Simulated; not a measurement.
# Ru2W: a trial structure relaxed, part 2 of 2

The task: take a trial cell of Ru2W to zero force and stress.

DFT PBE, scalar-relativistic, plane waves, PAW.

## (5) Final relaxation

The end of the coarse run is made exact in the group found at a tolerance of 0.06 Å and reduced to its primitive cell.

input.yaml

```yaml
crystal:
  lattice:
    - [0.0, 2.9531270285, 2.9531270285]
    - [2.9531270285, 0.0, 2.9531270285]
    - [2.9531270285, 2.9531270285, 0.0]
  atoms:
    - { symbol: Ru, position: [0.25, 0.25, 0.25] }
    - { symbol: Ru, position: [0.75, 0.75, 0.75] }
    - { symbol: W, position: [0.0, 0.0, 0.0] }
basis:
  ecutwfc: 420
kpoints:
  mp_grid: { grid: [14, 14, 14] }
hamiltonian:
  xc: pbe
scf:
  occupations: { method: gaussian, width: 0.1 }
output:
  forces: true
  stress: true
  eigenvalues: true
  write_density: true
  write_potential: true
  elf: true
  volumetric_format: npy
relax:
  adjacent_minimum: "off"
  f_tol: 0.01
  max_steps: 80
  cell: { stress_tol: 0.05 }
```

Command:

```
> dft run input.yaml --threads 1 --pin off --max-ram 2560MiB --backend cpu --events-out ev --progress --plain --runs-dir out
```

Standard output:

```text
Warning: RAYON_NUM_THREADS=1 ignored (pool sized by the plan → 1); use --threads N
Engine: dft, aarch64-unknown-linux-gnu
Pseudopotentials: kind: paw
Pseudopotential: Ru, paw, valence charge 16, recommended cutoff 420 eV (normal), Ru.paw
Pseudopotential: W, paw, valence charge 14, recommended cutoff 420 eV (normal), W.paw
Functional definition: PBE
  parameter kappa = 0.804
  parameter beta = 0.06672455060314922
  exchange = pbe_x(kappa = kappa, mu = beta*pi^2/3)
  correlation = pbe_c(beta = beta)
Crystal: 3 atoms, lattice volume = 51.508 Å³
Basis set: ecut = 420 eV, 965 PW (Γ), exchange–correlation on 60×60×60 points (8 copies of the dense FFT grid, shifted against one another)
Bands: 28, of which v1, the nominal top of the filled ones, is band 23 counted from 1 (22 counted from 0)
Symmetry: 48 space group operations
Space group: Fm-3m (ITA 225), of the structure as read, at distance tolerance 3.7e-5 Å
k-points: 104 of 2744
Non-local potential: Ru, projectors of the file, l = 0: 3, l = 1: 2, l = 2: 2, l = 3: 1
Non-local potential: W, projectors of the file, l = 0: 3, l = 1: 2, l = 2: 2, l = 3: 1
PAW form: soft (Blöchl's): semilocal exchange-correlation on the pseudo side does not see the compensation charge
PAW one-centre angular grid: Ru, 590 points (default); XC on 64 Gauss nodes
PAW one-centre angular grid: W, 590 points (default); XC on 64 Gauss nodes
Initial density: superposition of atomic densities (neutral atoms: chi_scale 0, normalization atom), corrected by the library's trained network
Initial wavefunctions: pseudopotential atomic-orbital guess
Functional: x = pbe(κ = 0.804, μ = 0.2195149727645171), c = pbe(β = 0.06672455060314922)
SCF iter   1: F=—  HF=-22140.756643 eV  |F-HF|=—  |Δ(HF+E_count)|=         —  Δρ=5.02e-3  dr2=9.24e-3  ethr=1.77e-3  ⟨swp⟩=5.7  Hψ=12412  notcnv=0
preconditioner: auto → LDOS  [metal: Δε(μ)=0.017 eV  Ē_g=4.665 eV  σ=0.100 eV  W_gap=0.10  n_scr=14 (ndim 8)  ℏωp=24.3 eV  f_vac=0.015  D(μ)=3.71/eV (n_scr^D=50)  β→1.0]
SCF iter   2: F=—  HF=-22140.758744 eV  |F-HF|=—  |Δ(HF+E_count)|=   2.10e-3  Δρ=7.94e-4  dr2=3.62e-4  ethr=2.01e-5  ⟨swp⟩=2.0  Hψ=5057  notcnv=0
SCF iter   3: F=—  HF=-22140.758854 eV  |F-HF|=—  |Δ(HF+E_count)|=   1.10e-4  Δρ=2.49e-4  dr2=4.97e-5  ethr=7.87e-7  ⟨swp⟩=2.0  Hψ=4124  notcnv=0
SCF iter   4: F=—  HF=-22140.758865 eV  |F-HF|=—  |Δ(HF+E_count)|=   1.08e-5  Δρ=1.47e-4  dr2=1.10e-5  ethr=1.08e-7  ⟨swp⟩=2.0  Hψ=4482  notcnv=0
SCF iter   5: F=—  HF=-22140.758864 eV  |F-HF|=—  |Δ(HF+E_count)|=   1.05e-6  Δρ=5.08e-5  dr2=9.79e-7  ethr=2.38e-8  ⟨swp⟩=2.1  Hψ=4080  notcnv=0
SCF iter   6: F=-22140.758864 eV  HF=-22140.758864 eV  |F-HF|=3.78e-8  |Δ(HF+E_count)|=   1.34e-7  Δρ=1.40e-5  dr2=7.62e-8  ethr=2.17e-10  ⟨swp⟩=10.7  Hψ=20557  notcnv=0
SCF 1 converged in 6 iterations: F = -22140.758864 eV  dr2 = 7.62e-8
relax step   1: F+E_penalty+E_count = -22140.75886393 eV  Δ(F+E_penalty+E_count) = +0.000e0 eV  max|allowed force component| = 6.168e-18 eV/Å  Δτ_max = 0.0000 Å  P = +0.128 GPa  Ω = 51.508 Å³  (6 SCF iters, dr2 threshold 1.00e-7 eV, accepted)
Crystal: 3 atoms, lattice volume = 51.571 Å³
Initial density: handed on by an earlier stage of this run
Initial wavefunctions: those handed on with the density
iter 1 solved again at ethr=5.33e-8 eV; its pass at ethr=3.10e-3 eV (dr2=2.45e-5 eV) is discarded
SCF iter   1: F=—  HF=-22140.758837 eV  |F-HF|=—  |Δ(HF+E_count)|=         —  Δρ=1.60e-4  dr2=2.43e-5  ethr=5.33e-8  ⟨swp⟩=2.0  Hψ=12834  notcnv=0
preconditioner: auto → Kerker (q_TF=auto, 2.677 Å⁻¹)  [metal: Δε(μ)=0.012 eV  Ē_g=4.650 eV  σ=0.100 eV  W_gap=0.07  n_scr=14 (ndim 8)  ℏωp=24.3 eV  f_vac=0.009  D(μ)=3.77/eV (n_scr^D=50)]
SCF iter   2: F=—  HF=-22140.758834 eV  |F-HF|=—  |Δ(HF+E_count)|=   3.33e-6  Δρ=8.05e-5  dr2=6.29e-6  ethr=5.29e-8  ⟨swp⟩=1.0  Hψ=2912  notcnv=0
SCF iter   3: F=—  HF=-22140.758833 eV  |F-HF|=—  |Δ(HF+E_count)|=   6.23e-7  Δρ=1.03e-5  dr2=9.40e-8  ethr=1.37e-8  ⟨swp⟩=1.7  Hψ=3102  notcnv=0
iter 4 did not close the SCF: its close was put off for the readings that it lacked (scf_convergence_deferred on its scf_iter line)
SCF iter   4: F=-22140.758833 eV  HF=-22140.758833 eV  |F-HF|=6.48e-10  |Δ(HF+E_count)|=   5.80e-9  Δρ=3.53e-6  dr2=1.21e-8  ethr=2.04e-10  ⟨swp⟩=2.0  Hψ=4584  notcnv=0
iter 5 did not close the SCF: its close was put off for the readings that it lacked (scf_convergence_deferred on its scf_iter line)
SCF iter   5: F=-22140.758833 eV  HF=-22140.758833 eV  |F-HF|=2.26e-10  |Δ(HF+E_count)|=   2.18e-9  Δρ=9.50e-7  dr2=6.58e-10  ethr=2.63e-11  ⟨swp⟩=2.0  Hψ=3956  notcnv=0
SCF iter   6: F=-22140.758833 eV  HF=-22140.758833 eV  |F-HF|=1.82e-11  |Δ(HF+E_count)|=  3.20e-10  Δρ=2.46e-7  dr2=4.56e-11  ethr=1.43e-12  ⟨swp⟩=5.1  Hψ=15263  notcnv=0
SCF 2 converged in 6 iterations: F = -22140.758833 eV  dr2 = 4.56e-11
relax step   2: F+E_penalty+E_count = -22140.75883295 eV  Δ(F+E_penalty+E_count) = +3.099e-5 eV  max|allowed force component| = 7.864e-17 eV/Å  Δτ_max = 0.0000 Å  P = -0.149 GPa  Ω = 51.571 Å³  energy of the carried Pulay correction = -2.693e-5 eV  (6 SCF iters, dr2 threshold 4.10e-8 eV, rejected (line search))
Crystal: 3 atoms, lattice volume = 51.537 Å³
iter 1 solved again at ethr=1.64e-8 eV; its pass at ethr=3.10e-3 eV (dr2=7.55e-6 eV) is discarded
SCF iter   1: F=—  HF=-22140.758865 eV  |F-HF|=—  |Δ(HF+E_count)|=         —  Δρ=8.87e-5  dr2=7.50e-6  ethr=1.64e-8  ⟨swp⟩=2.0  Hψ=12827  notcnv=0
preconditioner: auto → Kerker (q_TF=auto, 2.677 Å⁻¹)  [metal: Δε(μ)=0.012 eV  Ē_g=4.653 eV  σ=0.100 eV  W_gap=0.07  n_scr=14 (ndim 8)  ℏωp=24.3 eV  f_vac=0.009  D(μ)=3.78/eV (n_scr^D=50)]
SCF iter   2: F=—  HF=-22140.758861 eV  |F-HF|=—  |Δ(HF+E_count)|=   3.36e-6  Δρ=4.38e-5  dr2=1.88e-6  ethr=1.63e-8  ⟨swp⟩=1.0  Hψ=2912  notcnv=0
SCF iter   3: F=—  HF=-22140.758863 eV  |F-HF|=—  |Δ(HF+E_count)|=   1.87e-6  Δρ=5.33e-6  dr2=2.42e-8  ethr=4.09e-9  ⟨swp⟩=1.7  Hψ=3060  notcnv=0
SCF iter   4: F=—  HF=-22140.758863 eV  |F-HF|=—  |Δ(HF+E_count)|=  7.64e-11  Δρ=1.61e-6  dr2=2.48e-9  ethr=5.26e-11  ⟨swp⟩=2.0  Hψ=4656  notcnv=0
SCF iter   5: F=—  HF=-22140.758863 eV  |F-HF|=—  |Δ(HF+E_count)|=  2.62e-10  Δρ=4.80e-7  dr2=1.83e-10  ethr=5.38e-12  ⟨swp⟩=2.1  Hψ=3954  notcnv=0
SCF iter   6: F=-22140.758863 eV  HF=-22140.758863 eV  |F-HF|=1.46e-11  |Δ(HF+E_count)|=  9.09e-11  Δρ=1.49e-7  dr2=1.75e-11  ethr=1.00e-12  ⟨swp⟩=6.8  Hψ=13368  notcnv=0
SCF 3 converged in 6 iterations: F = -22140.758863 eV  dr2 = 1.75e-11
relax step   3: F+E_penalty+E_count = -22140.75886308 eV  Δ(F+E_penalty+E_count) = +8.516e-7 eV  max|allowed force component| = 1.311e-16 eV/Å  Δτ_max = 0.0000 Å  P = -0.000 GPa  Ω = 51.537 Å³  energy of the carried Pulay correction = -1.246e-5 eV  (6 SCF iters, accepted)
Initial wavefunctions: pseudopotential atomic-orbital guess (no wavefunctions were taken with the density)
iter 1 solved again at ethr=2.45e-8 eV; its pass at ethr=3.10e-3 eV (dr2=1.13e-5 eV) is discarded
SCF iter   1: F=—  HF=-22140.758872 eV  |F-HF|=—  |Δ(HF+E_count)|=         —  Δρ=9.47e-7  dr2=7.83e-11  ethr=2.45e-8  ⟨swp⟩=3.4  Hψ=20864  notcnv=0
eigensolver tolerance schedule: the retry pair's looser diagonalisation over-reported the residual by 143917.58 of it (diagonalisation noise at an unbounded share of the residual, at the tolerance the schedule requests for it); recorded, not acted on — ethr = c·dr2/N_el stays at c = 1.0e-1
preconditioner: auto → Kerker (q_TF=auto, 2.677 Å⁻¹)  [metal: Δε(μ)=0.013 eV  Ē_g=4.654 eV  σ=0.100 eV  W_gap=0.07  n_scr=14 (ndim 8)  ℏωp=24.3 eV  f_vac=0.009  D(μ)=3.78/eV (n_scr^D=50)]
SCF iter   2: F=—  HF=-22140.758871 eV  |F-HF|=—  |Δ(HF+E_count)|=   1.61e-6  Δρ=5.96e-7  dr2=3.85e-11  ethr=1.00e-12  ⟨swp⟩=3.5  Hψ=7303  notcnv=0
iter 3 did not close the SCF: its close was put off for the readings that it lacked (scf_convergence_deferred on its scf_iter line)
SCF iter   3: F=-22140.758871 eV  HF=-22140.758871 eV  |F-HF|=1.09e-11  |Δ(HF+E_count)|=  7.28e-12  Δρ=7.08e-8  dr2=9.90e-13  ethr=1.00e-12  ⟨swp⟩=1.0  Hψ=2912  notcnv=0
iter 4 did not close the SCF: its close was put off for the readings that it lacked (scf_convergence_deferred on its scf_iter line)
SCF iter   4: F=-22140.758871 eV  HF=-22140.758871 eV  |F-HF|=3.64e-12  |Δ(HF+E_count)|=  1.09e-11  Δρ=2.84e-8  dr2=3.08e-13  ethr=1.00e-12  ⟨swp⟩=1.0  Hψ=2912  notcnv=0
iter 5 did not close the SCF: its close was put off for the readings that it lacked (scf_convergence_deferred on its scf_iter line)
SCF iter   5: F=-22140.758871 eV  HF=-22140.758871 eV  |F-HF|=7.28e-12  |Δ(HF+E_count)|=  7.28e-12  Δρ=8.50e-9  dr2=4.75e-14  ethr=1.00e-12  ⟨swp⟩=1.0  Hψ=2912  notcnv=0
iter 6 did not close the SCF: its close was put off for the readings that it lacked (scf_convergence_deferred on its scf_iter line)
SCF iter   6: F=-22140.758871 eV  HF=-22140.758871 eV  |F-HF|=0.00e0  |Δ(HF+E_count)|=    0.00e0  Δρ=3.99e-9  dr2=8.05e-15  ethr=1.00e-12  ⟨swp⟩=1.0  Hψ=2912  notcnv=0
SCF iter   7: F=-22140.758871 eV  HF=-22140.758871 eV  |F-HF|=3.64e-12  |Δ(HF+E_count)|=  3.64e-12  Δρ=1.74e-9  dr2=1.64e-15  ethr=1.00e-12  ⟨swp⟩=2.7  Hψ=8841  notcnv=0
SCF 4 converged in 7 iterations: F = -22140.758871 eV  dr2 = 1.64e-15
relax step   4: F+E_penalty+E_count = -22140.75887087 eV  Δ(F+E_penalty+E_count) = -7.787e-6 eV  max|allowed force component| = 1.311e-16 eV/Å  Δτ_max = 0.0000 Å  P = -0.000 GPa  Ω = 51.537 Å³  stress off target by 2.42e-4 GPa  SCF on the basis re-selected at this cell (its energy is not comparable with the rows above)  (7 SCF iters)
basis re-selected at this cell: Δ(F+E_penalty+E_count) = -7.787e-6 eV, ΔP = -0.000 GPa vs the last step (what re-selecting the basis moved, of the pressure what is left beyond the Pulay correction that the steps carried, after the strain that the cell walked since its last selection, with what the two solves' SCF thresholds leave and, on support functions, any second-order correction that the steps lacked; it is no measure of the basis error at this ecutwfc). This SCF's stress stands 2.42e-4 GPa from its target on what of the cell is left free (relax.cell.stress_tol is 5.00e-2 GPa) and its largest allowed force component is 1.31e-16 eV/Å (relax.f_tol is 1.00e-2 eV/Å): within both
SCF converged after 7 iterations
Free energy (F): -22140.758871 eV
Harris-Foulkes:  -22140.758871 eV  (|F-HF|=3.64e-12)
Internal energy: -22140.739990 eV  (E = F + TS)
E sigma→0 (E₀):  -22140.749431 eV
Entropy (-TS):   -0.018881 eV (-6.294 meV/atom)
Fermi energy:    18.271078 eV
--- Per-component energies (eV) ---
  E_band       = -391.418829
  E_kinetic    = 1477.960735
  E_local      = -4056.482004  (includes V_loc(G=0)·N_el)
  E_nonlocal   = 690.269844
  E_hartree    = 1390.703158
  E_xc         = -645.864922
  E_vxc        = -714.262766  (∫ρ·V_xc dr)
  E_paw        = -15485.284708  (= ΣΔE_a)
  E_vpaw       = -570.310543  (= ΣTr[D̂ρ^β])
  E_aug_tail   = -0.000410  (compensation charges beyond the density's cutoff)
  E_ewald      = -5512.041683
  E_smearing   = -0.018881  (= −TS)
  E_closure    = 0.000000  (closes the sum)
  Σ components = -22140.758871   (vs F -22140.758871, Δ=0.00e0)
--- Forces (eV/Å), atoms counted from 1 ---
  atom   1  Ru    -0.00000000    -0.00000000    -0.00000000
  atom   2  Ru     0.00000000     0.00000000     0.00000000
  atom   3  W      0.00000000     0.00000000    -0.00000000
  max |Σ_I F_I| component: 9.25e-18 eV/Å
--- Stress (GPa, compression-positive) ---
       -0.000242       0.000000      -0.000000
       -0.000000      -0.000242      -0.000000
       -0.000000      -0.000000      -0.000242
  P = ⅓ Tr σ = -0.0002 GPa (-0.002 kbar)
--- Band table (eV; the first three rows and the last of 104) ---
  k-point 0: bands = ["-55.7460", "-53.9602", "-53.9229", "-24.0763", "-24.0763", "-24.0763", "-23.9319", "-23.9319", "-23.9319", "-19.9580", "-19.9580", "-19.9580", "11.1794", "13.5188", "13.5188", "15.3572", "15.3572", "15.3572", "16.0462", "16.0462", "16.0462", "19.6676", "19.6676", "19.7682", "19.7682", "19.7682", "21.1311", "21.1311"]
  k-point 1: bands = ["-55.7455", "-53.9601", "-53.9236", "-24.0785", "-24.0752", "-24.0752", "-23.9339", "-23.9339", "-23.9294", "-19.9586", "-19.9568", "-19.9568", "11.2654", "13.5614", "13.5614", "15.2085", "15.3461", "15.3461", "16.0611", "16.0611", "16.2133", "19.3372", "19.3372", "19.5681", "20.0649", "20.0649", "21.0907", "21.0907"]
  k-point 2: bands = ["-55.7440", "-53.9599", "-53.9256", "-24.0821", "-24.0721", "-24.0721", "-23.9398", "-23.9398", "-23.9250", "-19.9601", "-19.9534", "-19.9534", "11.5168", "13.6880", "13.6880", "14.9635", "15.3080", "15.3080", "16.1111", "16.1111", "16.5102", "18.9293", "18.9293", "19.0404", "20.3431", "20.3431", "21.0085", "21.0085"]
  k-point 103: bands = ["-55.7317", "-53.9522", "-53.9481", "-24.1807", "-24.1044", "-24.0579", "-23.9927", "-23.8686", "-23.8613", "-19.9681", "-19.9451", "-19.9073", "13.8600", "13.9527", "14.0285", "14.4053", "15.2900", "16.1574", "16.3239", "16.6505", "17.0754", "17.1372", "17.8877", "18.9330", "20.2728", "20.5945", "21.1976", "21.8677"]
--- Relaxed structure (3 steps of the walk, 2 accepted, 1 SCFs on fresh bases) ---
  F+E_penalty+E_count = -22140.75887087 eV   max|allowed force component| = 1.311e-16 eV/Å   (the final SCF, on the basis selected at the relaxed cell)
  cell:  # Å, volume = 51.5372 Å³
    - [2.038148813158236e-34, 2.9536815707885986, 2.9536815707885986]
    - [2.9536815707885986, 3.0572232197373543e-34, 2.9536815707885986]
    - [2.9536815707885986, 2.9536815707885986, 1.019074406579118e-34]
  atoms:
    - { symbol: Ru, position: [0.25, 0.25, 0.25] }
    - { symbol: Ru, position: [0.7500000000000001, 0.7500000000000001, 0.7500000000000001] }
    - { symbol: W, position: [-6.779246102903562e-36, -6.6518698713250026e-37, -1.541252402100622e-35] }
```

Run time: 35 s. Hardware: 1 thread of Arm Neoverse V1, shared host; peak memory 0.42 GiB.

The steps of the relaxation:

```
step  E - E(step 1) (eV/cell)  largest force component (eV/Å)  pressure (GPa)  volume (Å³)
   1                   0.0000                          0.0000            0.13        51.51
   2                   0.0000                          0.0000           -0.15        51.57
   3                   0.0000                          0.0000            0.00        51.54
   4                   0.0000                          0.0000            0.00        51.54
```

Step 1 is the start. Step 4 repeats the geometry before it on a plane-wave basis chosen anew for that cell, so its energy need not be comparable with the rows above. Step 2 was tried and not accepted.

Lengths and angles in the start's conventional setting:

|  | before | after | change |
| --- | --- | --- | --- |
| a (Å) | 5.906 | 5.907 | 0.0 % |
| b (Å) | 5.906 | 5.907 | 0.0 % |
| c (Å) | 5.906 | 5.907 | 0.0 % |
| volume (Å³/atom) | 17.17 | 17.18 | +0.1 % |
| shortest distance (Å) | 2.557 | 2.558 | 0.0 % |
| space group (0.01 Å) | Fm-3m | Fm-3m | same |

The run keeps the 48 symmetry operations of the start, so it could not have lowered the symmetry.

The maps below are laid out on this run's own conventional cell (a, b, c = 5.907, 5.907, 5.907 Å).

Density in a lattice plane of the grid's cell (edges 5.91 and 5.91 Å, at 0.250 of the third edge), which holds Ru.

Values in e/Å³, 12 rows by 12 columns:
```
0.21 0.27 0.51 0.76 0.51 0.27 0.21 0.27 0.51 0.76 0.51 0.27
0.26 0.51 3.13 6.10 3.13 0.51 0.26 0.51 3.13 6.10 3.13 0.51
0.29 0.76 6.10 9.96 6.10 0.76 0.29 0.76 6.10 9.96 6.10 0.76
0.26 0.51 3.13 6.10 3.13 0.51 0.26 0.51 3.13 6.10 3.13 0.51
0.21 0.27 0.51 0.76 0.51 0.27 0.21 0.27 0.51 0.76 0.51 0.27
0.18 0.21 0.26 0.29 0.26 0.21 0.18 0.21 0.26 0.29 0.26 0.21
0.21 0.27 0.51 0.76 0.51 0.27 0.21 0.27 0.51 0.76 0.51 0.27
0.26 0.51 3.13 6.10 3.13 0.51 0.26 0.51 3.13 6.10 3.13 0.51
0.29 0.76 6.10 9.96 6.10 0.76 0.29 0.76 6.10 9.96 6.10 0.76
0.26 0.51 3.13 6.10 3.13 0.51 0.26 0.51 3.13 6.10 3.13 0.51
0.21 0.27 0.51 0.76 0.51 0.27 0.21 0.27 0.51 0.76 0.51 0.27
0.18 0.21 0.26 0.29 0.26 0.21 0.18 0.21 0.26 0.29 0.26 0.21
```
Columns run along the first of these edges and rows up along the second, over one cell in 12 and 12 even steps from the bottom left corner. Atoms in the plane (fractional): Ru at (0.25, 0.25), Ru at (0.75, 0.75), Ru at (0.25, 0.75), Ru at (0.75, 0.25).

ELF in the same plane.

Values, 12 rows by 12 columns:
```
0.32 0.30 0.26 0.26 0.26 0.30 0.31 0.30 0.26 0.26 0.26 0.30
0.37 0.26 0.61 0.65 0.61 0.26 0.37 0.26 0.61 0.65 0.61 0.26
0.35 0.26 0.65 0.31 0.65 0.26 0.35 0.26 0.65 0.31 0.65 0.26
0.37 0.26 0.61 0.65 0.61 0.26 0.37 0.26 0.61 0.65 0.61 0.26
0.32 0.30 0.26 0.26 0.26 0.30 0.31 0.30 0.26 0.26 0.26 0.30
0.22 0.32 0.37 0.35 0.37 0.32 0.22 0.31 0.37 0.35 0.37 0.31
0.31 0.30 0.26 0.26 0.26 0.30 0.32 0.30 0.26 0.26 0.26 0.30
0.37 0.26 0.61 0.65 0.61 0.26 0.37 0.26 0.61 0.65 0.61 0.26
0.35 0.26 0.65 0.31 0.65 0.26 0.35 0.26 0.65 0.31 0.65 0.26
0.37 0.26 0.61 0.65 0.61 0.26 0.37 0.26 0.61 0.65 0.61 0.26
0.31 0.30 0.26 0.26 0.26 0.30 0.32 0.30 0.26 0.26 0.26 0.30
0.22 0.31 0.37 0.35 0.37 0.31 0.22 0.32 0.37 0.35 0.37 0.32
```
Columns run along the first of these edges and rows up along the second, over one cell in 12 and 12 even steps from the bottom left corner. Atoms in the plane (fractional): Ru at (0.25, 0.25), Ru at (0.75, 0.75), Ru at (0.25, 0.75), Ru at (0.75, 0.25).

Both are smooth fields of the valence electrons: close to the nuclei they are not physical.

## (6) Summary of results

The summary covers parts 1 to 2. Changes of volume or cell count from the first structure of part 1.

| quantity | value |
| --- | --- |
| symmetry at the end (tolerance 0.05 Å) | space group Fm-3m (No. 225) |
| conventional cell | a = 5.907 Å, b = 5.907 Å, c = 5.907 Å, α = 90.00°, β = 90.00°, γ = 90.00° |
| volume | 17.18 Å³/atom |
| energy over the elements | +0.49 eV/atom |
| gap on the mesh | none (metal) |

In words: The space group Fm-3m (No. 225) is kept, and the volume per atom grows by 7.3 % from the first guess. With a positive formation energy it can't be a ground state. No finished test with a distortion of lower symmetry is shown, so the end may be a saddle point. Spin-orbit coupling is left out for W. Other magnetic orders were not searched.
